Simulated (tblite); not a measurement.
# C6H13BCl: the cost of one run

Programs: tblite 0.8.0 and PySCF 2.14.0, with density-fitted response routines of our own. Each step states its level of theory. These are calculated values for one molecule in the gas phase, unless marked as measured. Atoms are numbered from 0 throughout.

**1. The molecule as given**

21 atoms, charge -1, multiplicity 1; geometry from: force field or distance geometry start.

Bonds of the start (Å): B0–C1 1.61, C1–Cl2 1.81, C1–C3 1.52, C3–C4 1.32, C1–C5 1.55, C5–C6 1.55, C6–C7 1.53, B0–H8 1.19, B0–H9 1.19, B0–H10 1.20, C3–H11 1.10, C4–H12 1.08, C4–H13 1.08, C5–H14 1.11, C5–H15 1.11, C6–H16 1.12, C6–H17 1.10, C7–H18 1.11, C7–H19 1.11, C7–H20 1.10.

**2. Relaxing the molecule with GFN2-xTB**

The job: settings as JSON, then the geometry in Å.

```
{"job": {"kind": "relax", "xc": "GFN2-xTB", "basis": "xTB"}, "charge": -1, "multiplicity": 1}
B     -2.301400    -0.769000    -0.347200
C     -0.981300    -0.370300     0.476500
Cl    -0.897200    -1.497700     1.887500
C     -1.090400     1.055600     0.997700
C     -1.145900     2.116700     0.209800
C      0.276300    -0.577600    -0.402200
C      1.599200    -0.198700     0.300800
C      2.803100    -0.437700    -0.605000
H     -2.387300    -0.114600    -1.338100
H     -2.282500    -1.918500    -0.651900
H     -3.284200    -0.578200     0.317800
H     -1.118100     1.214100     2.080900
H     -1.124000     2.017500    -0.867300
H     -1.213600     3.112400     0.626900
H      0.186500     0.038000    -1.326100
H      0.334900    -1.643400    -0.697800
H      1.730200    -0.807000     1.227700
H      1.585300     0.865500     0.592500
H      2.711400     0.179300    -1.522100
H      2.862100    -1.513200    -0.886700
H      3.728100    -0.156500    -0.074300
```

The run is started by

```sh
$ OMP_NUM_THREADS=1 python probes_run.py task.json out
```

The driver reads the jobs from task.json and runs them one after another.

**Question.** How long does this first job take on 1 thread of Arm Neoverse N1, shared host, and how much memory does it need?

About 1 s, with a peak of 0.18 GiB.
